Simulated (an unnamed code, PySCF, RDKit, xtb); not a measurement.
# CHBeN: from the formula to a structure, part 2 of 2

Given the formula CHBeN and nothing else, which arrangement of the atoms is the most stable in the gas at 298.15 K, and what are its properties?

xtb, the unnamed code and PySCF; isolated molecules. The steps go on from the part before.

### Step 13. Frequencies after a tight-binding relaxation (GFN2-xTB)

The input, start.xyz:

```xyz
4
c570
C      0.000000     0.000000    -1.995174
Be     0.000000     0.000000     0.736798
N      0.000000     0.000000    -0.799350
H      0.000000     0.000000     2.057726
```

Run with:

```sh
$ xtb start.xyz --gfn 2 --ohess tight
```

The log of the run (excerpt; [...] marks lines left out):

```text
* xtb version 6.7.1
[...]
          :  # basis functions                  13          :
[...]
          :  # electrons                        12          :
[...]
          :  Hamiltonian                  GFN2-xTB          :
[...]
          :  net charge                          0          :
          :  unpaired electrons                  0          :
[...]
   *** convergence criteria satisfied after 30 iterations ***
[...]
   *** GEOMETRY OPTIMIZATION CONVERGED AFTER 5 ITERATIONS ***
[...]
   *** convergence criteria satisfied after 3 iterations ***
[...]
         ::                     SUMMARY                     ::
         :::::::::::::::::::::::::::::::::::::::::::::::::::::
         :: total energy              -6.203566715761 Eh    ::
         :: gradient norm              0.000059202423 Eh/a0 ::
         :: HOMO-LUMO gap              4.174665927930 eV    ::
         ::.................................................::
         :: SCC energy                -6.313321853003 Eh    ::
         :: -> isotropic ES           -0.040681247321 Eh    ::
         :: -> anisotropic ES          0.007182770345 Eh    ::
         :: -> anisotropic XC          0.001870223127 Eh    ::
         :: -> dispersion             -0.001158212233 Eh    ::
         :: repulsion energy           0.109755137242 Eh    ::
         :: add. restraining           0.000000000000 Eh    ::
         :: total charge              -0.000000000000 e     ::
         :::::::::::::::::::::::::::::::::::::::::::::::::::::
[...]
         6        2.0000           -0.4074051             -11.0861 (HOMO)
         7                         -0.2539886              -6.9114 (LUMO)
[...]
     #   Z          covCN         q      C6AA      α(0)
     1   6 C        0.925    -0.101    38.727    10.422
     2   4 Be       1.681     0.511    14.186     8.815
     3   7 N        1.690    -0.204    26.116     7.552
     4   1 H        0.887    -0.206    11.303     5.262
[...]
molecular dipole:
                 x           y           z       tot (Debye)
 q only:        0.000       0.000       0.615
   full:        0.000       0.000       0.679       1.726
molecular quadrupole (traceless):
[...]
          | TOTAL ENERGY               -6.203566715754 Eh   |
          | TOTAL ENTHALPY             -6.184241225025 Eh   |
          | TOTAL FREE ENERGY          -6.212080645807 Eh   |
          | GRADIENT NORM               0.000058653089 Eh/α |
[...]
```

### Step 14. Electronic excitations (TD-PBE0/def2-SVPD)

An in-house driver calls PySCF's response routines at TD-PBE0/def2-SVPD; it has no typed input.

The log of the run:

```text
coarse grid: 3832 points
cycle   1  E = -107.9376822808  dE =  8.665e-02  |g| = 2.869e-01  |ddm| = 2.982e+00
cycle   2  E = -107.9056023238  dE =  3.208e-02  |g| = 4.804e-01  |ddm| = 5.913e-01
cycle   3  E = -107.9536621421  dE = -4.806e-02  |g| = 8.449e-02  |ddm| = 3.585e-01
cycle   4  E = -107.9555785390  dE = -1.916e-03  |g| = 1.594e-02  |ddm| = 1.120e-01
cycle   5  E = -107.9556552940  dE = -7.675e-05  |g| = 1.392e-03  |ddm| = 2.477e-02
cycle   6  E = -107.9556559761  dE = -6.821e-07  |g| = 1.282e-04  |ddm| = 4.336e-03
final grid: 38600 points
cycle   7  E = -107.9628079128  dE = -9.710e-06  |g| = 3.235e-03  |ddm| = 2.268e-02
cycle   8  E = -107.9628080103  dE = -9.748e-08  |g| = 3.484e-03  |ddm| = 9.014e-03
cycle   9  E = -107.9628108634  dE = -2.853e-06  |g| = 7.793e-04  |ddm| = 3.951e-03
cycle  10  E = -107.9628110086  dE = -1.452e-07  |g| = 1.880e-04  |ddm| = 8.084e-04
cycle  11  E = -107.9628110166  dE = -7.986e-09  |g| = 1.506e-05  |ddm| = 1.642e-04
cycle  12  E = -107.9628110167  dE = -5.133e-11  |g| = 1.113e-06  |ddm| = 3.618e-05
converged SCF energy = -107.9628110167

Static polarisability (au): isotropic 31.209, principal 25.908 25.908 41.810

Singlet excitations
state   eV       nm        f      main configurations
  1   6.2586    198.1   0.02002   H->L 0.60, H->L+1 0.38
  2   6.2586    198.1   0.02002   H->L+1 0.60, H->L 0.38
  3   7.1181    174.2   0.00000   H-2->L+1 0.45, H-3->L 0.45
  4   7.1366    173.7   0.08780   H-1->L+1 0.89, H-1->L 0.10
  5   7.1366    173.7   0.08780   H-1->L 0.89, H-1->L+1 0.10
  6   7.2586    170.8   0.00000   H-3->L 0.47, H-2->L+1 0.47
  7   7.2586    170.8   0.00000   H-3->L+1 0.47, H-2->L 0.47
  8   8.4631    146.5   0.05086   H->L+2 0.76, H-2->L 0.10, H-3->L+1 0.10

Triplet excitations (Tamm-Dancoff, eV): 4.7049 4.7049 6.0836
```

The roots found:

```
excited state  energy (eV)  strength
            1        6.259    0.0200
            2        6.259    0.0200
            3        7.118    0.0000
            4        7.137    0.0878
            5        7.137    0.0878
            6        7.259    0.0000
            7        7.259    0.0000
            8        8.463    0.0509
```

### Step 15. NMR shieldings (GIAO PBE0/pcSseg-1)

An in-house driver calls PySCF's response routines at GIAO PBE0/pcSseg-1; it has no typed input.

The log of the run:

```text
coarse grid: 3832 points
cycle   1  E = -108.0035956216  dE =  9.801e-02  |g| = 2.892e-01  |ddm| = 1.824e+00
cycle   2  E = -107.9725545649  dE =  3.104e-02  |g| = 4.826e-01  |ddm| = 3.603e-01
cycle   3  E = -108.0197107810  dE = -4.716e-02  |g| = 8.282e-02  |ddm| = 2.688e-01
cycle   4  E = -108.0214960234  dE = -1.785e-03  |g| = 1.587e-02  |ddm| = 6.952e-02
cycle   5  E = -108.0215670536  dE = -7.103e-05  |g| = 1.337e-03  |ddm| = 1.330e-02
cycle   6  E = -108.0215676731  dE = -6.195e-07  |g| = 1.004e-04  |ddm| = 1.895e-03
final grid: 38600 points
cycle   7  E = -108.0286075951  dE = -1.134e-05  |g| = 3.720e-03  |ddm| = 1.124e-02
cycle   8  E = -108.0286074510  dE =  1.441e-07  |g| = 4.116e-03  |ddm| = 5.068e-03
cycle   9  E = -108.0286109814  dE = -3.530e-06  |g| = 1.001e-03  |ddm| = 2.411e-03
cycle  10  E = -108.0286112174  dE = -2.359e-07  |g| = 2.004e-04  |ddm| = 7.271e-04
cycle  11  E = -108.0286112262  dE = -8.858e-09  |g| = 1.730e-05  |ddm| = 1.040e-04
cycle  12  E = -108.0286112263  dE = -6.261e-11  |g| = 1.409e-06  |ddm| = 1.564e-05
converged SCF energy = -108.0286112263

GIAO shielding tensors (ppm)
atom      isotropic    diamagn.    paramagn.     s11        s22        s33       span
  0 C      -40.329     259.134    -299.463   -197.390   -197.390    273.793    471.183
  1 Be     102.439     146.790     -44.350     75.616     75.616    156.086     80.470
  2 N       28.347     330.423    -302.076   -131.210   -131.209    347.461    478.671
  3 H       28.028      27.691       0.338     26.000     26.000     32.085      6.085
```

Isotropic shieldings, averaged over atoms that the bond graph makes equivalent (absolute, not shifts):

```
atoms  shielding (ppm)
   C1            -40.3
  Be2            102.4
   N3             28.3
   H4            28.03
```

### Step 16. The cation at the same geometry (PBE0/def2-TZVPD)

The input, input.yaml:

```yaml
crystal:
  periodic: [false, false, false]
  atoms:
    - symbol: C
      position_ang: [0.000000, 0.000000, -1.995174]
    - symbol: Be
      position_ang: [0.000000, 0.000000, 0.736798]
    - symbol: N
      position_ang: [0.000000, 0.000000, -0.799350]
    - symbol: H
      position_ang: [0.000000, 0.000000, 2.057726]
basis:
  gaussian: {orbitals: def2-TZVPD}
total_charge: 1
magnetization: {spin_polarized: true, initial_magnetization: 1}
hamiltonian: {xc: pbe0}
```

Run with:

```sh
$ dft run input.yaml --threads 1 --pin off --max-ram 2610MiB --events-out events.jsonl --progress --plain --runs-dir runs
```

The log of the run:

```text
Warning: RAYON_NUM_THREADS=1 ignored (pool sized by the plan → 1); use --threads N
[... 2 set-up lines as earlier in the session ...]
  parameter a = 0.25
  parameter kappa = 0.804
  parameter beta = 0.06672455060314922
  exchange = (1 - a)*pbe_x(kappa = kappa, mu = beta*pi^2/3) + a*exact_x
  correlation = pbe_c(beta = beta)
561 factors; their error is unknown
mean field evaluation 1: about -2914.1812 eV, gradient 5.9e1 eV
mean field evaluation 2: about -2846.1354 eV, gradient 1.1e2 eV
mean field evaluation 4: about -2920.4292 eV, gradient 3.6e1 eV
mean field evaluation 8: about -2928.5264 eV, gradient 1.1e1 eV
mean field evaluation 16: about -2929.3710 eV, gradient 4.6e-2 eV
mean field -2929.37827204 eV, -107.6526658935 hartree, gradient 1.8e-5 eV, S^2 0.777520; 2 other end points of the search recorded, 0 dependent functions left out
reference -2929.37830067 eV, -107.6526669457 hartree; 9, 8 occupied and 96, 97 virtual orbitals, 561 factors
Total energy: -2929.37830067 eV, -107.6526669457 hartree
```

It took 2 s on 1 thread of Intel Xeon 6975P-C (Granite Rapids), shared host.

Difference from the parent: 11.67 eV.

### Step 17. The anion at the same geometry (PBE0/def2-TZVPD)

The input, input.yaml:

```yaml
crystal:
  periodic: [false, false, false]
  atoms:
    - {symbol: C, position_ang: [0.000000, 0.000000, -1.995174]}
    - {symbol: Be, position_ang: [0.000000, 0.000000, 0.736798]}
    - {symbol: "N", position_ang: [0.000000, 0.000000, -0.799350]}
    - {symbol: H, position_ang: [0.000000, 0.000000, 2.057726]}
basis:
  gaussian: {orbitals: def2-TZVPD}
total_charge: -1
magnetization: {spin_polarized: true, initial_magnetization: 1}
hamiltonian: {xc: pbe0}
scf: {lower_state_search: off}
```

Run with:

```sh
$ dft run input.yaml --threads 1 --pin off --max-ram 2610MiB --events-out events.jsonl --progress --plain --runs-dir runs
```

The log of the run (excerpt; [...] marks lines left out):

```text
Warning: RAYON_NUM_THREADS=1 ignored (pool sized by the plan → 1); use --threads N
[... 2 set-up lines as earlier in the session ...]
[...]
561 factors; their error is unknown
[...]
mean field -2940.87874814 eV, -108.0753005951 hartree, gradient 9.5e-6 eV, S^2 0.757271; 0 other end points of the search recorded, 0 dependent functions left out
reference -2940.87878153 eV, -108.0753018220 hartree; 10, 9 occupied and 95, 96 virtual orbitals, 561 factors
Total energy: -2940.87878153 eV, -108.0753018220 hartree
Checks for a lower state left out: stability, starts, cluster_reference, orbital_swaps, neighbouring_geometries, increment
```

It took 1 s on 1 thread of Intel Xeon 6975P-C (Granite Rapids), shared host.

Parent less the species with the added electron: -0.16 eV. The extra electron isn't bound at this geometry, so the number measures the basis, not the molecule.

### Step 18. The triplet at the same geometry (PBE0/def2-TZVPD)

Changes to input.yaml since step 17:

```diff
@@ -8,6 +8,8 @@
 basis:
-  gaussian: {orbitals: def2-TZVPD}
-total_charge: -1
-magnetization: {spin_polarized: true, initial_magnetization: 1}
-hamiltonian: {xc: pbe0}
-scf: {lower_state_search: off}
+  gaussian:
+    orbitals: def2-TZVPD
+magnetization:
+  spin_polarized: true
+  initial_magnetization: 2
+hamiltonian:
+  xc: {name: PBE0}
```

Run with:

```sh
$ dft run input.yaml --threads 1 --pin off --max-ram 2610MiB --events-out events.jsonl --progress --plain --runs-dir runs
```

The log of the run (excerpt; [...] marks lines left out):

```text
Warning: RAYON_NUM_THREADS=1 ignored (pool sized by the plan → 1); use --threads N
[... 7 set-up lines as earlier in the session ...]
561 factors; their error is unknown
mean field evaluation 1: about -2926.6934 eV, gradient 4.1e1 eV
mean field evaluation 2: about -2873.1145 eV, gradient 9.9e1 eV
mean field evaluation 4: about -2934.5020 eV, gradient 1.6e1 eV
mean field evaluation 8: about -2936.2277 eV, gradient 1.6e-1 eV
mean field evaluation 16: about -2936.2367 eV, gradient 3.3e-4 eV
mean field -2936.23668184 eV, -107.9047078050 hartree, gradient 6.1e-5 eV, S^2 2.029998; 0 other end points of the search recorded, 0 dependent functions left out
reference -2936.23671493 eV, -107.9047090208 hartree; 10, 8 occupied and 95, 97 virtual orbitals, 561 factors
Total energy: -2936.23671493 eV, -107.9047090208 hartree
```

It took 1.4 s on 1 thread of Intel Xeon 6975P-C (Granite Rapids), shared host.

It lies 4.81 eV above the singlet.

### Step 19. Stability of the closed-shell solution (PBE0/def2-SVP)

The input, run.py:

```python
from pyscf import gto, dft

molecule = gto.Mole()
molecule.atom = [
    ('C', (0.000000, 0.000000, -1.995174)),
    ('Be', (0.000000, 0.000000, 0.736798)),
    ('N', (0.000000, 0.000000, -0.799350)),
    ('H', (0.000000, 0.000000, 2.057726)),
]
molecule.basis = 'def2-svp'
molecule.max_memory = 1860
molecule.spin = 0
molecule.verbose = 3
molecule.build()

calc0 = dft.RKS(molecule)
calc0.xc = 'pbe0'
calc0 = calc0.density_fit(auxbasis='def2-universal-jkfit')
calc0.grids.level = 3
calc0.max_cycle = 100
calc0.kernel()
if not calc0.converged:
    calc0 = calc0.newton().run(calc0.mo_coeff, calc0.mo_occ)

e_final = calc0.e_tot
print('Final energy', e_final)
mo_i, mo_e, stable_i, stable_e = calc0.stability(internal=True, external=True, return_status=True)
print('stable: internal', stable_i, 'external', stable_e)
```

Run with:

```sh
$ OMP_NUM_THREADS=1 python run.py
```

The log of the run:

```text
converged SCF energy = -107.956050175101
Final energy -107.95605017510115
<class 'pyscf.df.df_jk.DFRKS'> wavefunction is stable in the internal stability analysis
<class 'pyscf.df.df_jk.DFRKS'> wavefunction is stable in the real -> complex stability analysis
<class 'pyscf.df.df_jk.DFRKS'> wavefunction is stable in the RHF/RKS -> UHF/UKS stability analysis
stable: internal True external True
```

### Step 20. Results

What follows sums up all 2 parts.

| quantity | value |
| --- | --- |
| lowest structure found | [BeH][N+]#[C-], singlet, C∞v |
| next finalist | [BeH][C]#N, singlet, 3.6 kcal/mol higher in G |
| share at equilibrium, among the finalists | 99.8 % |
| funnel | 20 starts, 6 minima at GFN2-xTB, 6 screening runs, 3 relaxed, 2 ranked |
| harmonic wavenumbers, lowest and highest (BLYP-D3(BJ)/def2-SVP) | 207 and 2227 cm⁻¹ |
| rotational constants, same geometry | 0.3624 cm⁻¹ |
| dipole moment (PBE0/def2-TZVPD) | 2.14 D |
| HOMO energy (PBE0/def2-TZVPD) | -9.14 eV |
| LUMO energy (PBE0/def2-TZVPD) | -1.49 eV |
| HOMO–LUMO gap (PBE0/def2-TZVPD) | 7.66 eV |
| lowest excitation (TD-PBE0/def2-SVPD) | 6.26 eV (f = 0.020) |
| lowest triplet excitation, same level, Tamm-Dancoff | 4.70 eV |
| vertical ionisation energy | 11.67 eV |
| vertical electron affinity | -0.16 eV (unbound: the value depends on the basis) |
| vertical triplet less singlet | +4.81 eV |

**Reading.** The lowest structure found is `[BeH][N+]#[C-]`. The margin, 3.6 kcal/mol, is modest. GFN2-xTB, HF/STO-3G, r2SCAN-D4/def2-SVP, BLYP-D3(BJ)/def2-SVP, HF/def2-TZVPP and MP2/def2-TZVPP already put its bonding pattern lowest among the structures in one piece. The search is not exhaustive (a finite list of starts, one conformer a finalist), so a lower isomer can't be ruled out.
